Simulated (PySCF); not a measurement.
# FrBr at other levels of theory, part 2 of 2

PySCF 2.14.0; each run moves one setting of the base script, with the edits that it forces. The steps go on from the part before.

## 6. Population analysis

Run 4 changes step after the SCF: mp2 → analyze.

Input file input.py:

```python
from pyscf import gto, scf

mol = gto.M(
    atom='Fr 0 0 0; Br 0 0 3.242',
    basis='crenbl',
    ecp={'Fr': 'crenbl', 'Br': 'crenbl'},
    charge=0,
    spin=0,
    verbose=4,
)
mf = scf.RHF(mol)
mf.kernel()
mf.mulliken_pop()
mf.dip_moment()
print('orbital energies (hartree):', mf.mo_energy[..., max(0, mol.nelec[1]-3):mol.nelec[0]+3].round(4))
```

Run with:

```console
$ python input.py
```

The log of the run:

```text
PySCF version 2.14.0

[INPUT] verbose = 4
[INPUT] num. atoms = 2
[INPUT] num. electrons = 26
[INPUT] charge = 0
[INPUT] spin (= nelec alpha-beta = 2S) = 0
[INPUT] symmetry False subgroup None
[INPUT] Mole.unit = angstrom
[INPUT] Symbol           X                Y                Z      unit          X                Y                Z       unit  Magmom
[INPUT]  1 Fr     0.000000000000   0.000000000000   0.000000000000 AA    0.000000000000   0.000000000000   0.000000000000 Bohr   0.0
[INPUT]  2 Br     0.000000000000   0.000000000000   3.242000000000 AA    0.000000000000   0.000000000000   6.126492095840 Bohr   0.0

nuclear repulsion = 24.9735081032573
number of shells = 24
number of NR pGTOs = 72
number of NR cGTOs = 72
basis = crenbl
ecp = {'Fr': 'crenbl', 'Br': 'crenbl'}

******** <class 'pyscf.scf.hf.RHF'> ********
method = RHF
initial guess = minao
damping factor = 0
level_shift factor = 0
DIIS = <class 'pyscf.scf.diis.CDIIS'>
diis_start_cycle = 1
diis_space = 8
diis_damp = 0
SCF conv_tol = 1e-09
SCF conv_tol_grad = None
SCF max_cycles = 50
direct_scf = True
direct_scf_tol = 1e-13
Set gradient conv threshold to 3.16228e-05
Initial guess from minao.
init E= -145.816597500459
  HOMO = -0.528079669568611  LUMO = -0.148806455347771  gap/eV = 10.32055
cycle= 1 E= -172.042939651609  delta_E= -26.2  |g|= 1.14  |ddm|= 48.4
  HOMO = -0.253102217801923  LUMO = -0.0118951492834412  gap/eV = 6.56358
cycle= 2 E= -172.112812126549  delta_E= -0.0699  |g|= 0.269  |ddm|= 5.27
  HOMO = -0.292142660614304  LUMO = -0.00362791788136141  gap/eV = 7.85089
cycle= 3 E= -172.116512590214  delta_E= -0.0037  |g|= 0.0453  |ddm|= 0.899
  HOMO = -0.297832281390415  LUMO = -0.00272220110007959  gap/eV = 8.03035
cycle= 4 E= -172.116699586674  delta_E= -0.000187  |g|= 0.00456  |ddm|= 0.314
  HOMO = -0.296500570275585  LUMO = -0.00258895051278252  gap/eV = 7.99774
cycle= 5 E= -172.116709774488  delta_E= -1.02e-05  |g|= 0.00141  |ddm|= 0.0599
  HOMO = -0.29723365984266  LUMO = -0.00245599860575307  gap/eV = 8.02131
cycle= 6 E= -172.116710503815  delta_E= -7.29e-07  |g|= 0.00017  |ddm|= 0.00891
  HOMO = -0.297243779262592  LUMO = -0.00244974357792094  gap/eV = 8.02175
cycle= 7 E= -172.116710534173  delta_E= -3.04e-08  |g|= 3.82e-05  |ddm|= 0.00238
  HOMO = -0.297241263611293  LUMO = -0.00244782901624463  gap/eV = 8.02174
cycle= 8 E= -172.116710535575  delta_E= -1.4e-09  |g|= 8.86e-06  |ddm|= 0.000359
  HOMO = -0.297241011672204  LUMO = -0.00244805770922074  gap/eV = 8.02172
cycle= 9 E= -172.116710535671  delta_E= -9.57e-11  |g|= 1.62e-06  |ddm|= 0.00014
  HOMO = -0.297241073321913  LUMO = -0.00244798013616432  gap/eV = 8.02173
Extra cycle  E= -172.116710535675  delta_E= -3.67e-12  |g|= 6.54e-07  |ddm|= 1.39e-05
converged SCF energy = -172.116710535675
 ** Mulliken pop  **
pop of  0 Fr 6s          -2.22021
pop of  0 Fr 7s           3.42924
pop of  0 Fr 8s          -1.03468
pop of  0 Fr 9s           1.84842
pop of  0 Fr 10s          0.02622
pop of  0 Fr 6px         -0.27515
pop of  0 Fr 6py         -0.27515
pop of  0 Fr 6pz         -0.28096
pop of  0 Fr 7px          1.20082
pop of  0 Fr 7py          1.20082
pop of  0 Fr 7pz          1.22341
pop of  0 Fr 8px          1.03586
pop of  0 Fr 8py          1.03586
pop of  0 Fr 8pz          1.02250
pop of  0 Fr 9px          0.05268
pop of  0 Fr 9py          0.05268
pop of  0 Fr 9pz          0.05635
pop of  0 Fr 10px         0.00398
pop of  0 Fr 10py         0.00398
pop of  0 Fr 10pz         0.00236
pop of  0 Fr 6dxy         0.00000
pop of  0 Fr 6dyz        -0.00043
pop of  0 Fr 6dz^2       -0.00313
pop of  0 Fr 6dxz        -0.00043
pop of  0 Fr 6dx2-y2      0.00000
pop of  0 Fr 7dxy        -0.00000
pop of  0 Fr 7dyz         0.00072
pop of  0 Fr 7dz^2        0.00522
pop of  0 Fr 7dxz         0.00072
pop of  0 Fr 7dx2-y2     -0.00000
pop of  0 Fr 8dxy         0.00000
pop of  0 Fr 8dyz         0.01916
pop of  0 Fr 8dz^2        0.06930
pop of  0 Fr 8dxz         0.01916
pop of  0 Fr 8dx2-y2      0.00000
pop of  0 Fr 9dxy         0.00000
pop of  0 Fr 9dyz         0.03314
pop of  0 Fr 9dz^2        0.00954
pop of  0 Fr 9dxz         0.03314
pop of  0 Fr 9dx2-y2      0.00000
pop of  1 Br 4s          -0.42081
pop of  1 Br 5s           1.16252
pop of  1 Br 6s           1.22381
pop of  1 Br 4px         -0.02882
pop of  1 Br 4py         -0.02882
pop of  1 Br 4pz         -0.02902
pop of  1 Br 5px          0.91490
pop of  1 Br 5py          0.91490
pop of  1 Br 5pz          0.92145
pop of  1 Br 6px          1.04322
pop of  1 Br 6py          1.04322
pop of  1 Br 6pz          0.98889
pop of  1 Br 3dxy         0.03151
pop of  1 Br 3dyz         0.03150
pop of  1 Br 3dz^2        0.03149
pop of  1 Br 3dxz         0.03150
pop of  1 Br 3dx2-y2      0.03151
pop of  1 Br 4dxy         0.37613
pop of  1 Br 4dyz         0.37605
pop of  1 Br 4dz^2        0.37590
pop of  1 Br 4dxz         0.37605
pop of  1 Br 4dx2-y2      0.37613
pop of  1 Br 5dxy         0.98765
pop of  1 Br 5dyz         0.98745
pop of  1 Br 5dz^2        0.98714
pop of  1 Br 5dxz         0.98745
pop of  1 Br 5dx2-y2      0.98765
pop of  1 Br 6dxy         0.60470
pop of  1 Br 6dyz         0.60495
pop of  1 Br 6dz^2        0.60505
pop of  1 Br 6dxz         0.60495
pop of  1 Br 6dx2-y2      0.60470
 ** Mulliken atomic charges  **
charge of    0Fr =      0.70490
charge of    1Br =     -0.70490
Dipole moment(X, Y, Z, Debye): -0.00000, -0.00000, -12.33818
orbital energies (hartree): [-0.3015 -0.2972 -0.2972 -0.0024  0.0255  0.0255]
```

Run time: 1 s. Hardware: 1 thread, shared host.

Result: E(SCF) = -172.116711 Eh (no change), 9 cycles, μ = 12.34 D.

## 7. All runs together

This closing draws on all 2 parts.

| run | E(SCF) (hartree) | from base (eV) | cycles | gap (eV) | SCF dipole (D) | after the SCF |
| --- | --- | --- | --- | --- | --- | --- |
| base | -172.116711 | 0 | 9 | 8.02 | 12.34 | MP2 correlation -10.900 eV |
| pbe0 (RKS) | -175.081043 | not comparable | 9 | 4.03 | 11.36 | n/a |
| frequency run | -172.116711 | 0.0000 | 9 | 8.02 | 12.34 | highest mode 134 cm⁻¹ |
| m06l (RKS) | -174.518406 | not comparable | 10 | 2.97 | 11.46 | n/a |
| population analysis | -172.116711 | 0.0000 | 9 | 8.02 | 12.34 | n/a |

Wall time on 1 thread, shared host, start-up included: base 1.4 s; pbe0 (RKS) 2.8 s; frequency run 9.9 s; m06l (RKS) 5.1 s; population analysis 1 s.

What this shows: The gap between the frontier levels is 3.0 eV with m06l (0 % exact exchange) and 4.0 eV with pbe0 (25 %): exact exchange opens it. Total energies of different functionals can't be compared with each other; differences within one functional can. The dearest run is “frequency run”, at 9.9 s against 1.4 s.
